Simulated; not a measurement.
# LuGaP2: how the settings move a single-point run

How sensitive is a single-point run of LuGaP2 to its settings? A reference run comes first, then five runs with altered input. The cell is built on a prototype (ordering on rocksalt) and needn't be the phase found in nature.

Computed with an electronic-structure code (reference: DFT, PBE, plane waves, PAW, unless a step's input says otherwise).

2 further runs of the same task are left out: 2 that didn't finish.

### 1 The starting structure

It takes space group P4/mmm (No. 123, tetragonal). Conventional cell: a = 3.770 Å, b = 3.770 Å, c = 5.539 Å, α = 90.00°, β = 90.00°, γ = 90.00°. Ga (site symmetry 4/mmm) has 6 P at 2.67 to 2.77 Å as nearest neighbours. P (site symmetry 4/mmm) is surrounded by 4 Lu at 2.67 Å and 2 Ga at 2.77 Å. Around Lu (site symmetry 4/mmm) lie 6 P at 2.67 to 2.77 Å. P (site symmetry 4/mmm) is surrounded by 4 Ga at 2.67 Å and 2 Lu at 2.77 Å.

Structure file:

```
Ga P Lu
1.0
     3.76973    0.00000    0.00000
     0.00000    3.76973    0.00000
     0.00000    0.00000    5.53873
Ga P Lu
1 2 1
Direct
  0.00000 0.00000 0.00000
  0.00000 0.00000 0.50000
  0.50000 0.50000 0.00000
  0.50000 0.50000 0.50000
```

### 2 Baseline

input.yaml

```yaml
crystal:
  lattice:
    - [3.7697287898, 0.0, 0.0]
    - [0.0, 3.7697287898, 0.0]
    - [0.0, 0.0, 5.5387272645]
  atoms:
    - { symbol: Ga, position: [0.0, 0.0, 0.0] }
    - { symbol: P, position: [0.0, 0.0, 0.5] }
    - { symbol: Lu, position: [0.5, 0.5, 0.5] }
    - { symbol: P, position: [0.5, 0.5, 0.0] }
kpoints:
  mp_grid: { grid: [6, 6, 4] }
hamiltonian:
  xc: pbe
scf:
  occupations: { method: fermi_dirac, width: 0.02 }
  n_extra_bands: 5
output:
  forces: true
  stress: true
  eigenvalues: true
  write_density: true
  write_potential: true
  elf: true
  volumetric_format: npy
```

On the command line:

```
$ dft run input.yaml --threads 4 --pin off --max-ram 3686MiB --backend cpu --events-out ev --progress --plain --runs-dir out
```

### 3 Changed: ecutwfc 750

Changes to input.yaml since step 2:

```diff
@@ -21,5 +21,3 @@
   eigenvalues: true
-  write_density: true
-  write_potential: true
-  elf: true
-  volumetric_format: npy
+basis:
+  ecutwfc: 750
```

### 4 Changing settings: mixing.ndim 2

Changes to input.yaml since step 2:

```diff
@@ -17,2 +17,4 @@
   n_extra_bands: 5
+  mixing: { ndim: 2 }
+  max_iter: 89
 output:
@@ -21,5 +23 @@
   eigenvalues: true
-  write_density: true
-  write_potential: true
-  elf: true
-  volumetric_format: npy
```

### 5 Changing settings: occupations.method tetrahedron, width left out

Changes to input.yaml since step 2:

```diff
@@ -15,3 +15,3 @@
 scf:
-  occupations: { method: fermi_dirac, width: 0.02 }
+  occupations: { method: tetrahedron }
   n_extra_bands: 5
@@ -21,5 +21 @@
   eigenvalues: true
-  write_density: true
-  write_potential: true
-  elf: true
-  volumetric_format: npy
```

### 6 Changing settings: preconditioner resta

Changes to input.yaml since step 2:

```diff
@@ -17,2 +17,3 @@
   n_extra_bands: 5
+  mixing: { preconditioner: resta }
 output:
@@ -21,5 +22 @@
   eigenvalues: true
-  write_density: true
-  write_potential: true
-  elf: true
-  volumetric_format: npy
```

### 7 Variant: mp_grid.grid [4, 4, 4]

Changes to input.yaml since step 2:

```diff
@@ -11,3 +11,3 @@
 kpoints:
-  mp_grid: { grid: [6, 6, 4] }
+  mp_grid: { grid: [4, 4, 4] }
 hamiltonian:
@@ -21,5 +21 @@
   eigenvalues: true
-  write_density: true
-  write_potential: true
-  elf: true
-  volumetric_format: npy
```

**Question.** What will these runs give? Wanted: for each run, ending; energy change; pressure; gap; force.

**Answer**, as computed:

```tsv
run	ending	energy change	pressure (GPa)	gap (eV)	force (eV/Å)	cycles	time
reference	converged	0	1.2	0.00	0.00	7	3.2 s
1: ecutwfc 750	converged	-1.0 meV/atom	1.2	0.00	0.00	7	5.2 s
2: mixing.ndim 2	converged	0.0 meV/atom	1.2	0.00	0.00	11	3.1 s
3: occupations.method tetrahedron, width left out	converged	0.0 meV/atom (σ→0)	1.2	0.00	0.00	8	2.4 s
4: preconditioner resta	converged	0.0 meV/atom	1.2	0.00	0.00	7	2.5 s
5: mp_grid.grid [4, 4, 4]	converged	+14.1 meV/atom	1.4	0.00	0.00	9	1.9 s
```

Times don't compare one to one where runs were asked for different outputs or read a saved state (see the inputs); cycles may leave out searches for a lower state.

Residual by cycle in the longest SCF loop of each run; runs are numbered as in the table. The quantity is the density residual dr2, in eV.

```tsv
cycle	reference	run 1	run 2	run 3	run 4	run 5
1	0.00173	0.00171	0.00173	0.0101	0.00173	0.0229
2	6.7e-4	6.5e-4	6.7e-4	0.00343	3.5e-4	0.00705
3	9.4e-5	1.1e-4	9.4e-5	4.4e-4	3.9e-4	6.9e-4
4	2.0e-5	2.7e-5	6.1e-5	1.1e-4	2.0e-5	1.3e-4
5	4.9e-6	5.2e-6	1.9e-5	3.0e-5	6.9e-7	1.7e-5
6	1.5e-7	9.3e-7	6.7e-6	4.5e-6	1.3e-7	3.3e-6
7	4.1e-8	9.4e-8	1.2e-6	4.6e-7	1.6e-8	5.1e-7
8	-	-	1.1e-6	2.3e-8	-	1.6e-7
9	-	-	4.5e-7	-	-	1.1e-8
10	-	-	7.1e-8	-	-	-
11	-	-	7.4e-9	-	-	-
```

What this shows: Of the variants the dearest is «ecutwfc 750» (5.2 s), the cheapest «mp_grid.grid [4, 4, 4]» (1.9 s), on a shared host.

Run times: 6 of the runs behind this (inputs of 4 atoms) needed 1.9 to 5.2 s of wall time each (median 2.8 s), on 4 threads of Arm Neoverse N1. Of these: PBE single point, 3.2 s. The machines were shared, and the program was a development build.
